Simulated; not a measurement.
# Mo4C3: a trial structure relaxed, part 3 of 4

Where does this trial cell of Mo4C3 go when cell and atoms are let free?

DFT PBE, scalar-relativistic, plane waves, PAW. Earlier steps stand in the parts before.

## (4) Another rough relaxation

The end of the coarse run is made exact in the group found at a tolerance of 0.06 Å and reduced to its primitive cell.

Contents of input.yaml:

```yaml
crystal:
  lattice:
    - [6.3915912737, 0.0, 0.0]
    - [0.0, 6.3915912737, 0.0]
    - [0.0, 0.0, 2.899778163]
  atoms:
    - { symbol: Mo, position: [0.218146483, 0.5, 0.5] }
    - { symbol: Mo, position: [0.781853517, 0.5, 0.5] }
    - { symbol: Mo, position: [0.5, 0.218146483, 0.5] }
    - { symbol: Mo, position: [0.5, 0.781853517, 0.5] }
    - { symbol: C, position: [0.0, 0.0, 0.5] }
    - { symbol: C, position: [0.0, 0.5, 0.0] }
    - { symbol: C, position: [0.5, 0.0, 0.0] }
basis:
  ecutwfc: 420
kpoints:
  mp_grid: { grid: [4, 4, 6] }
hamiltonian:
  xc: pbe
scf:
  occupations: { method: gaussian, width: 0.1 }
  lower_state_search: "off"
output:
  forces: true
  stress: true
  eigenvalues: true
relax:
  adjacent_minimum: "off"
  f_tol: 0.04
  max_steps: 70
  cell: { stress_tol: 0.4 }
```

Run with:

```sh
> dft run input.yaml --threads 1 --pin off --max-ram 2560MiB --backend cpu --events-out ev --progress --plain --runs-dir out
```

Log:

```text
Warning: RAYON_NUM_THREADS=1 ignored (pool sized by the plan → 1); use --threads N
Engine: dft, x86_64-unknown-linux-gnu
Pseudopotentials: kind: paw
Pseudopotential: Mo, paw, valence charge 14, recommended cutoff 420 eV (normal), Mo.paw
Pseudopotential: C, paw, valence charge 4, recommended cutoff 420 eV (normal), C.paw
Functional definition: PBE
  parameter kappa = 0.804
  parameter beta = 0.06672455060314922
  exchange = pbe_x(kappa = kappa, mu = beta*pi^2/3)
  correlation = pbe_c(beta = beta)
Crystal: 7 atoms, lattice volume = 118.463 Å³
Basis set: ecut = 420 eV, 2309 PW (Γ), exchange–correlation on 90×90×40 points (8 copies of the dense FFT grid, shifted against one another)
Bands: 41, of which v1, the nominal top of the filled ones, is band 34 counted from 1 (33 counted from 0)
Symmetry: 16 space group operations
Space group: P4/mmm (ITA 123), of the structure as read, at distance tolerance 4.9e-5 Å
k-points: 24 of 96
Non-local potential: Mo, projectors of the file, l = 0: 3, l = 1: 2, l = 2: 2, l = 3: 1
Non-local potential: C, projectors of the file, l = 0: 2, l = 1: 2, l = 2: 1
PAW form: soft (Blöchl's): semilocal exchange-correlation on the pseudo side does not see the compensation charge
PAW one-centre angular grid: Mo, 590 points (default); XC on 64 Gauss nodes
PAW one-centre angular grid: C, 110 points (default); XC on 64 Gauss nodes
Initial density: superposition of atomic densities (neutral atoms: chi_scale 0, normalization atom), corrected by the library's trained network
Initial wavefunctions: pseudopotential atomic-orbital guess
Functional: x = pbe(κ = 0.804, μ = 0.2195149727645171), c = pbe(β = 0.06672455060314922)
SCF iter   1: F=—  HF=-20565.442580 eV  |F-HF|=—  |Δ(HF+E_count)|=         —  Δρ=2.16e-2  dr2=2.14e0  ethr=1.77e-3  ⟨swp⟩=5.3  Hψ=3544  notcnv=0
preconditioner: auto → Kerker (q_TF=auto, 2.487 Å⁻¹)  [metal: Δε(μ)=0.053 eV  Ē_g=4.929 eV  σ=0.100 eV  W_gap=0.29  n_scr=30 (ndim 8)  ℏωp=20.5 eV  f_vac=0.004  D(μ)=5.41/eV (n_scr^D=42)]
SCF iter   2: F=—  HF=-20565.337774 eV  |F-HF|=—  |Δ(HF+E_count)|=   1.05e-1  Δρ=1.01e-2  dr2=5.54e-1  ethr=1.77e-3  ⟨swp⟩=1.0  Hψ=1176  notcnv=0  defer=1
SCF iter   3: F=—  HF=-20565.308600 eV  |F-HF|=—  |Δ(HF+E_count)|=   2.92e-2  Δρ=6.00e-3  dr2=5.97e-2  ethr=8.15e-4  ⟨swp⟩=1.5  Hψ=974  notcnv=0  defer=6
SCF iter   4: F=—  HF=-20565.306224 eV  |F-HF|=—  |Δ(HF+E_count)|=   2.38e-3  Δρ=1.76e-3  dr2=3.73e-3  ethr=8.78e-5  ⟨swp⟩=1.1  Hψ=1105  notcnv=0  defer=12
SCF iter   5: F=—  HF=-20565.306099 eV  |F-HF|=—  |Δ(HF+E_count)|=   1.25e-4  Δρ=6.47e-4  dr2=5.58e-4  ethr=5.48e-6  ⟨swp⟩=2.0  Hψ=1336  notcnv=0  defer=11
SCF iter   6: F=—  HF=-20565.306111 eV  |F-HF|=—  |Δ(HF+E_count)|=   1.21e-5  Δρ=3.12e-4  dr2=2.37e-4  ethr=8.21e-7  ⟨swp⟩=2.0  Hψ=994  notcnv=0  defer=11
SCF iter   7: F=—  HF=-20565.306101 eV  |F-HF|=—  |Δ(HF+E_count)|=   1.04e-5  Δρ=4.41e-5  dr2=6.00e-6  ethr=3.48e-7  ⟨swp⟩=1.5  Hψ=968  notcnv=0  defer=11
SCF iter   8: F=—  HF=-20565.306175 eV  |F-HF|=—  |Δ(HF+E_count)|=   7.38e-5  Δρ=3.42e-5  dr2=1.55e-6  ethr=8.82e-9  ⟨swp⟩=2.0  Hψ=1401  notcnv=0  defer=13
SCF iter   9: F=—  HF=-20565.306175 eV  |F-HF|=—  |Δ(HF+E_count)|=   3.41e-8  Δρ=1.21e-5  dr2=2.55e-7  ethr=2.28e-9  ⟨swp⟩=2.0  Hψ=1150  notcnv=0  defer=13
SCF iter  10: F=-20565.306175 eV  HF=-20565.306175 eV  |F-HF|=1.28e-8  |Δ(HF+E_count)|=   6.05e-9  Δρ=2.92e-6  dr2=1.89e-8  ethr=1.47e-10  ⟨swp⟩=8.7  Hψ=3351  notcnv=0
SCF 1 converged in 10 iterations: F = -20565.306175 eV  dr2 = 1.89e-8
relax step   1: F+E_penalty+E_count = -20565.30617457 eV  Δ(F+E_penalty+E_count) = +0.000e0 eV  max|allowed force component| = 4.334e-1 eV/Å  Δτ_max = 0.0000 Å  P = +0.047 GPa  Ω = 118.463 Å³  (10 SCF iters, dr2 threshold 1.00e-7 eV, accepted)
Crystal: 7 atoms, lattice volume = 117.490 Å³
Basis set: ecut = 420 eV, 2285 PW (Γ), exchange–correlation on 90×90×40 points (8 copies of the dense FFT grid, shifted against one another)
Initial density: handed on by an earlier stage of this run
Initial wavefunctions: those handed on with the density
iter 1 solved again at ethr=1.29e-4 eV; its pass at ethr=3.10e-3 eV (dr2=8.74e-2 eV) is discarded
SCF iter   1: F=—  HF=-20565.317665 eV  |F-HF|=—  |Δ(HF+E_count)|=         —  Δρ=4.88e-3  dr2=9.00e-2  ethr=1.29e-4  ⟨swp⟩=1.2  Hψ=4369  notcnv=0
preconditioner: auto → Kerker (q_TF=auto, 2.491 Å⁻¹)  [metal: Δε(μ)=0.011 eV  Ē_g=4.985 eV  σ=0.100 eV  W_gap=0.06  n_scr=30 (ndim 8)  ℏωp=20.6 eV  f_vac=0.000  D(μ)=9.38/eV (n_scr^D=118)]
SCF iter   2: F=—  HF=-20565.313865 eV  |F-HF|=—  |Δ(HF+E_count)|=   3.80e-3  Δρ=2.10e-3  dr2=1.39e-2  ethr=1.29e-4  ⟨swp⟩=1.0  Hψ=984  notcnv=0
SCF iter   3: F=—  HF=-20565.312968 eV  |F-HF|=—  |Δ(HF+E_count)|=   8.97e-4  Δρ=5.99e-4  dr2=1.30e-3  ethr=2.04e-5  ⟨swp⟩=1.0  Hψ=985  notcnv=0
SCF iter   4: F=—  HF=-20565.312892 eV  |F-HF|=—  |Δ(HF+E_count)|=   7.61e-5  Δρ=2.23e-4  dr2=5.93e-5  ethr=1.92e-6  ⟨swp⟩=2.1  Hψ=1228  notcnv=0
SCF iter   5: F=—  HF=-20565.312959 eV  |F-HF|=—  |Δ(HF+E_count)|=   6.74e-5  Δρ=8.20e-5  dr2=1.58e-5  ethr=8.72e-8  ⟨swp⟩=2.0  Hψ=1394  notcnv=0
SCF iter   6: F=—  HF=-20565.312959 eV  |F-HF|=—  |Δ(HF+E_count)|=   3.67e-7  Δρ=3.34e-5  dr2=2.00e-6  ethr=2.33e-8  ⟨swp⟩=2.1  Hψ=1368  notcnv=0
SCF iter   7: F=-20565.312959 eV  HF=-20565.312959 eV  |F-HF|=8.99e-9  |Δ(HF+E_count)|=   5.93e-8  Δρ=6.56e-6  dr2=5.82e-8  ethr=1.03e-9  ⟨swp⟩=6.1  Hψ=3764  notcnv=0
the search or the solves at the SCF's close seem to have found levels that the self-consistency loop had missed (the run counts 1). By its estimate they hold under 1e-12 electrons; where the run keeps them, the occupations were computed again with them
SCF 2 converged in 7 iterations: F = -20565.312959 eV  dr2 = 5.82e-8
relax step   2: F+E_penalty+E_count = -20565.31295870 eV  Δ(F+E_penalty+E_count) = -6.784e-3 eV  max|allowed force component| = 1.836e-1 eV/Å  Δτ_max = 0.0181 Å  P = +1.061 GPa  Ω = 117.490 Å³  energy of the carried Pulay correction = +8.951e-4 eV  (7 SCF iters, dr2 threshold 7.00e-7 eV, accepted)
Crystal: 7 atoms, lattice volume = 118.446 Å³
Basis set: ecut = 420 eV, 2301 PW (Γ), exchange–correlation on 90×90×40 points (8 copies of the dense FFT grid, shifted against one another)
iter 1 solved again at ethr=3.22e-5 eV; its pass at ethr=3.10e-3 eV (dr2=2.19e-2 eV) is discarded
SCF iter   1: F=—  HF=-20565.317606 eV  |F-HF|=—  |Δ(HF+E_count)|=         —  Δρ=2.22e-3  dr2=2.17e-2  ethr=3.22e-5  ⟨swp⟩=1.0  Hψ=3621  notcnv=0
preconditioner: auto → Kerker (q_TF=auto, 2.487 Å⁻¹)  [metal: Δε(μ)=0.026 eV  Ē_g=4.963 eV  σ=0.100 eV  W_gap=0.14  n_scr=30 (ndim 8)  ℏωp=20.5 eV  f_vac=0.000  D(μ)=8.42/eV (n_scr^D=94)]
SCF iter   2: F=—  HF=-20565.316852 eV  |F-HF|=—  |Δ(HF+E_count)|=   7.54e-4  Δρ=9.27e-4  dr2=3.54e-3  ethr=3.19e-5  ⟨swp⟩=1.0  Hψ=984  notcnv=0
SCF iter   3: F=—  HF=-20565.316667 eV  |F-HF|=—  |Δ(HF+E_count)|=   1.84e-4  Δρ=2.15e-4  dr2=1.36e-4  ethr=5.20e-6  ⟨swp⟩=1.0  Hψ=985  notcnv=0
SCF iter   4: F=—  HF=-20565.316736 eV  |F-HF|=—  |Δ(HF+E_count)|=   6.85e-5  Δρ=7.47e-5  dr2=8.03e-6  ethr=2.00e-7  ⟨swp⟩=1.2  Hψ=989  notcnv=0
SCF iter   5: F=—  HF=-20565.316737 eV  |F-HF|=—  |Δ(HF+E_count)|=   1.23e-6  Δρ=3.24e-5  dr2=1.69e-6  ethr=1.18e-8  ⟨swp⟩=2.0  Hψ=1418  notcnv=0
SCF iter   6: F=-20565.316737 eV  HF=-20565.316737 eV  |F-HF|=3.13e-10  |Δ(HF+E_count)|=   1.13e-7  Δρ=1.29e-5  dr2=1.42e-7  ethr=1.03e-9  ⟨swp⟩=5.7  Hψ=3580  notcnv=0
SCF 3 converged in 6 iterations: F = -20565.316737 eV  dr2 = 1.42e-7
relax step   3: F+E_penalty+E_count = -20565.31673703 eV  Δ(F+E_penalty+E_count) = -3.778e-3 eV  max|allowed force component| = 1.568e-2 eV/Å  Δτ_max = 0.0053 Å  P = -0.168 GPa  Ω = 118.446 Å³  energy of the carried Pulay correction = +1.570e-5 eV  (6 SCF iters, dr2 threshold 7.00e-7 eV, accepted)
Initial wavefunctions: pseudopotential atomic-orbital guess (no wavefunctions were taken with the density)
iter 1 solved again at ethr=2.54e-7 eV; its pass at ethr=3.10e-3 eV (dr2=1.73e-4 eV) is discarded
SCF iter   1: F=—  HF=-20565.316535 eV  |F-HF|=—  |Δ(HF+E_count)|=         —  Δρ=2.72e-5  dr2=2.80e-7  ethr=2.54e-7  ⟨swp⟩=3.3  Hψ=6287  notcnv=0
preconditioner: auto → Kerker (q_TF=auto, 2.487 Å⁻¹)  [metal: Δε(μ)=0.019 eV  Ē_g=4.966 eV  σ=0.100 eV  W_gap=0.11  n_scr=30 (ndim 8)  ℏωp=20.5 eV  f_vac=0.000  D(μ)=8.74/eV (n_scr^D=94)]
SCF iter   2: F=—  HF=-20565.316614 eV  |F-HF|=—  |Δ(HF+E_count)|=   7.89e-5  Δρ=1.37e-5  dr2=7.39e-8  ethr=4.12e-10  ⟨swp⟩=2.0  Hψ=1691  notcnv=0
SCF iter   3: F=—  HF=-20565.316615 eV  |F-HF|=—  |Δ(HF+E_count)|=   1.30e-6  Δρ=2.66e-6  dr2=1.33e-8  ethr=1.09e-10  ⟨swp⟩=2.0  Hψ=1278  notcnv=0
iter 4 did not close the SCF: its close was put off for the readings that it lacked (scf_convergence_deferred on its scf_iter line)
SCF iter   4: F=-20565.316615 eV  HF=-20565.316615 eV  |F-HF|=3.79e-9  |Δ(HF+E_count)|=   1.79e-9  Δρ=1.02e-6  dr2=1.04e-9  ethr=1.95e-11  ⟨swp⟩=2.0  Hψ=1367  notcnv=0
iter 5 did not close the SCF: its close was put off for the readings that it lacked (scf_convergence_deferred on its scf_iter line)
SCF iter   5: F=-20565.316615 eV  HF=-20565.316615 eV  |F-HF|=4.73e-11  |Δ(HF+E_count)|=   4.05e-9  Δρ=2.87e-7  dr2=1.75e-10  ethr=1.53e-12  ⟨swp⟩=2.0  Hψ=1422  notcnv=0
SCF iter   6: F=-20565.316615 eV  HF=-20565.316615 eV  |F-HF|=7.28e-12  |Δ(HF+E_count)|=  5.82e-11  Δρ=5.22e-8  dr2=2.65e-12  ethr=1.00e-12  ⟨swp⟩=2.2  Hψ=2537  notcnv=0
SCF 4 converged in 6 iterations: F = -20565.316615 eV  dr2 = 2.65e-12
relax step   4: F+E_penalty+E_count = -20565.31661515 eV  Δ(F+E_penalty+E_count) = +1.219e-4 eV  max|allowed force component| = 1.560e-2 eV/Å  Δτ_max = 0.0000 Å  P = -0.167 GPa  Ω = 118.446 Å³  stress off target by 2.80e-1 GPa  SCF on the basis re-selected at this cell (its energy is not comparable with the rows above)  (6 SCF iters)
basis re-selected at this cell: Δ(F+E_penalty+E_count) = +1.219e-4 eV, ΔP = +0.000 GPa vs the last step (what re-selecting the basis moved, of the pressure what is left beyond the Pulay correction that the steps carried, after the strain that the cell walked since its last selection, with what the two solves' SCF thresholds leave and, on support functions, any second-order correction that the steps lacked; it is no measure of the basis error at this ecutwfc). This SCF's stress stands 2.80e-1 GPa from its target on what of the cell is left free (relax.cell.stress_tol is 4.00e-1 GPa) and its largest allowed force component is 1.56e-2 eV/Å (relax.f_tol is 4.00e-2 eV/Å): within both
SCF converged after 6 iterations
Free energy (F): -20565.316615 eV
Harris-Foulkes:  -20565.316615 eV  (|F-HF|=7.28e-12)
Internal energy: -20565.272903 eV  (E = F + TS)
E sigma→0 (E₀):  -20565.294759 eV
Entropy (-TS):   -0.043713 eV (-6.245 meV/atom)
Fermi energy:    11.197598 eV
--- Per-component energies (eV) ---
  E_band       = -698.920693
  E_kinetic    = 2006.907073
  E_local      = -6428.358423  (includes V_loc(G=0)·N_el)
  E_nonlocal   = 658.543080
  E_hartree    = 2368.792630
  E_xc         = -867.594465
  E_vxc        = -1080.308955  (∫ρ·V_xc dr)
  E_paw        = -13100.677702  (= ΣΔE_a)
  E_vpaw       = -593.289003  (= ΣTr[D̂ρ^β])
  E_aug_tail   = 0.000199  (compensation charges beyond the density's cutoff)
  E_ewald      = -5202.885295
  E_smearing   = -0.043713  (= −TS)
  E_closure    = -0.000000  (closes the sum)
  Σ components = -20565.316615   (vs F -20565.316615, Δ=0.00e0)
--- Forces (eV/Å), atoms counted from 1 ---
  atom   1  Mo    -0.01560284     0.00000000     0.00000000
  atom   2  Mo     0.01560284     0.00000000     0.00000000
  atom   3  Mo     0.00000000    -0.01560284     0.00000000
  atom   4  Mo     0.00000000     0.01560284     0.00000000
  atom   5  C      0.00000000     0.00000000     0.00000000
  atom   6  C      0.00000000    -0.00000000     0.00000000
  atom   7  C      0.00000000     0.00000000     0.00000000
  max |Σ_I F_I| component: 3.47e-18 eV/Å
--- Stress (GPa, compression-positive) ---
       -0.111259       0.000000       0.000000
        0.000000      -0.111259       0.000000
        0.000000       0.000000      -0.279858
  P = ⅓ Tr σ = -0.1675 GPa (-1.675 kbar)
--- Band table (eV; the first three rows and the last of 24) ---
  k-point 0: bands = ["-49.7552", "-49.5849", "-49.5849", "-49.5049", "-24.5383", "-24.1151", "-24.0220", "-24.0220", "-23.6061", "-23.5865", "-23.4486", "-23.4486", "-23.4240", "-23.2509", "-23.2509", "-23.1331", "0.1242", "0.6506", "2.4974", "5.8519", "5.8519", "7.1636", "7.2175", "7.2175", "7.2928", "7.8312", "8.9311", "9.1527", "9.3682", "9.4051", "9.6390", "9.6390", "11.7325", "11.8533", "11.8533", "12.2355", "12.2355", "12.7064", "12.7064", "13.4388", "13.4388"]
  k-point 1: bands = ["-49.7394", "-49.5696", "-49.5696", "-49.4900", "-24.5137", "-24.0977", "-24.0028", "-24.0028", "-23.7744", "-23.6082", "-23.6082", "-23.6063", "-23.5395", "-23.2335", "-23.2335", "-23.1209", "0.3762", "0.7668", "2.7316", "5.8857", "6.5566", "6.5566", "7.4134", "7.4134", "7.4638", "8.0096", "9.1639", "9.4549", "9.5715", "9.5715", "10.2229", "10.4988", "10.5119", "10.6941", "10.6941", "11.9313", "11.9313", "12.5063", "12.5063", "12.8521", "13.3686"]
  k-point 2: bands = ["-49.7077", "-49.5387", "-49.5387", "-49.4599", "-24.4634", "-24.1001", "-24.0626", "-23.9648", "-23.9648", "-23.9148", "-23.9148", "-23.8866", "-23.5204", "-23.2007", "-23.2007", "-23.0963", "0.6530", "0.8989", "3.2651", "5.3163", "6.9922", "7.3579", "7.3579", "7.5497", "7.5497", "8.7866", "8.8608", "9.5032", "9.5032", "9.6563", "9.8102", "10.7191", "10.7191", "11.0485", "11.7037", "11.7037", "11.8600", "12.3722", "12.4984", "12.7569", "12.7569"]
  k-point 23: bands = ["-49.6488", "-49.5672", "-49.5672", "-49.3997", "-24.1836", "-24.1763", "-24.1763", "-24.1421", "-24.1421", "-24.0809", "-24.0346", "-23.9525", "-23.3364", "-23.3364", "-23.1252", "-23.0617", "0.8130", "0.8130", "3.6645", "6.3107", "6.3572", "6.3572", "6.6383", "7.6629", "8.6444", "8.8004", "9.1525", "9.1525", "9.4285", "10.2294", "10.2294", "10.3287", "10.3431", "10.3756", "11.5232", "11.5232", "12.5058", "13.5820", "13.8455", "13.8455", "13.9463"]
--- Relaxed structure (3 steps of the walk, 3 accepted, 1 SCFs on fresh bases) ---
  F+E_penalty+E_count = -20565.31661515 eV   max|allowed force component| = 1.560e-2 eV/Å   (the final SCF, on the basis selected at the relaxed cell)
  cell:  # Å, volume = 118.4459 Å³
    - [6.400751379580479, 0.0, 0.0]
    - [0.0, 6.400751379580479, 0.0]
    - [0.0, 0.0, 2.891066015105626]
  atoms:
    - { symbol: Mo, position: [0.22014318581427353, 0.5, 0.5] }
    - { symbol: Mo, position: [0.7798568141857266, 0.5, 0.5] }
    - { symbol: Mo, position: [0.5, 0.22014318581427353, 0.5] }
    - { symbol: Mo, position: [0.5, 0.7798568141857266, 0.5] }
    - { symbol: C, position: [1.5508979145457756e-19, -7.754489572728894e-20, 0.5] }
    - { symbol: C, position: [1.550897914545778e-19, 0.5, 0.0] }
    - { symbol: C, position: [0.5, -7.754489572728896e-20, 0.0] }
```

Run time: 14 s. Hardware: 1 thread of Intel Xeon 6975P-C (Granite Rapids), shared host; peak memory 0.45 GiB.

Relaxation path:

```csv
step,energy from step 1 (eV/cell),largest force component (eV/Å),pressure (GPa),volume (Å³)
1,0.0000,0.4334,0.05,118.46
2,-0.0068,0.1836,1.06,117.49
3,-0.0106,0.0157,-0.17,118.45
4,-0.0104,0.0156,-0.17,118.45
```

Step 1 is the start. Step 4 repeats the geometry before it on a plane-wave basis chosen anew for that cell, so its energy need not be comparable with the rows above.

|  | before | after | change |
| --- | --- | --- | --- |
| a (Å) | 6.392 | 6.401 | +0.1 % |
| b (Å) | 6.392 | 6.401 | +0.1 % |
| c (Å) | 2.900 | 2.891 | -0.3 % |
| volume (Å³/atom) | 16.92 | 16.92 | 0.0 % |
| shortest distance (Å) | 2.012 | 2.019 | +0.4 % |
| space group (0.01 Å) | P4/mmm | P4/mmm | same |

Forces and stress were held to the start's 16 operations: a distortion of lower symmetry was not tested.

## (5) Spin check on a coarse mesh

Contents of input.yaml:

```yaml
crystal:
  lattice:
    - [6.4007513796, 0.0, 0.0]
    - [0.0, 6.4007513796, 0.0]
    - [0.0, 0.0, 2.8910660151]
  atoms:
    - { symbol: Mo, position: [0.2201431858, 0.5, 0.5], spin: 1.0 }
    - { symbol: Mo, position: [0.7798568142, 0.5, 0.5], spin: 1.0 }
    - { symbol: Mo, position: [0.5, 0.2201431858, 0.5], spin: 1.0 }
    - { symbol: Mo, position: [0.5, 0.7798568142, 0.5], spin: 1.0 }
    - { symbol: C, position: [0.0, 0.0, 0.5] }
    - { symbol: C, position: [0.0, 0.5, 0.0] }
    - { symbol: C, position: [0.5, 0.0, 0.0] }
basis:
  ecutwfc: 420
kpoints:
  mp_grid: { grid: [4, 4, 6] }
hamiltonian:
  xc: pbe
scf:
  occupations: { method: gaussian, width: 0.1 }
  lower_state_search: "off"
output:
  forces: true
  stress: true
  eigenvalues: true
  populations: true
magnetization:
  spin_polarized: true
```

Run with:

```sh
> dft run input.yaml --threads 1 --pin off --max-ram 2560MiB --backend cpu --events-out ev --progress --plain --runs-dir out
```

Log, shortened:

```text
[...]
SCF converged after 20 iterations
Magnetization: 1.5887 μB (34.7943 up, 33.2057 down)
Absolute magnetization: 1.6955 μB (∫|ρ↑−ρ↓|, with the PAW one-centre terms)
Spin contamination: 0.1330 ħ² per cell (⟨S²⟩ above its minimum at these occupations)
[...]
Free energy (F): -20565.461275 eV
[...]
E sigma→0 (E₀):  -20565.452138 eV
Entropy (-TS):   -0.018274 eV (-2.611 meV/atom)
Fermi energy:    11.294228 eV
[...]
        0.000000       0.000000      -0.411697
  P = ⅓ Tr σ = 0.9109 GPa (9.109 kbar)
--- Band table (eV; the first three rows and the last of 48) ---
[...]
--- Löwdin populations: 7 sites ---
  site symbol       q [e]    m [muB]
     0     Mo     13.6125     0.0330
     1     Mo     13.6125     0.0330
     2     Mo     13.6125     0.0330
     3     Mo     13.6125     0.0330
     4      C      4.2115     1.4448
     5      C      4.5163     0.0010
     6      C      4.5163     0.0010
  spilling = 0.004500 (of n_electrons = 68.000000)
```

It took 14 s on 1 thread of Intel Xeon 6975P-C (Granite Rapids), shared host; peak memory 0.5 GiB.

By site:

```csv
atom,moment in the atom's sphere (μB),Löwdin electrons
Mo1,0.02,13.61
Mo2,0.02,13.61
Mo3,0.02,13.61
Mo4,0.02,13.61
C5,1.17,4.21
C6,0.01,4.52
C7,0.01,4.52
```

The Löwdin counts miss 0.31 of the 68 electrons, which the atomic orbitals do not span, so they are no charges.

The workflow keeps spin only above 0.25 μB on a site, so spin is kept from here on.

(Part 3 of 4 ends here.)
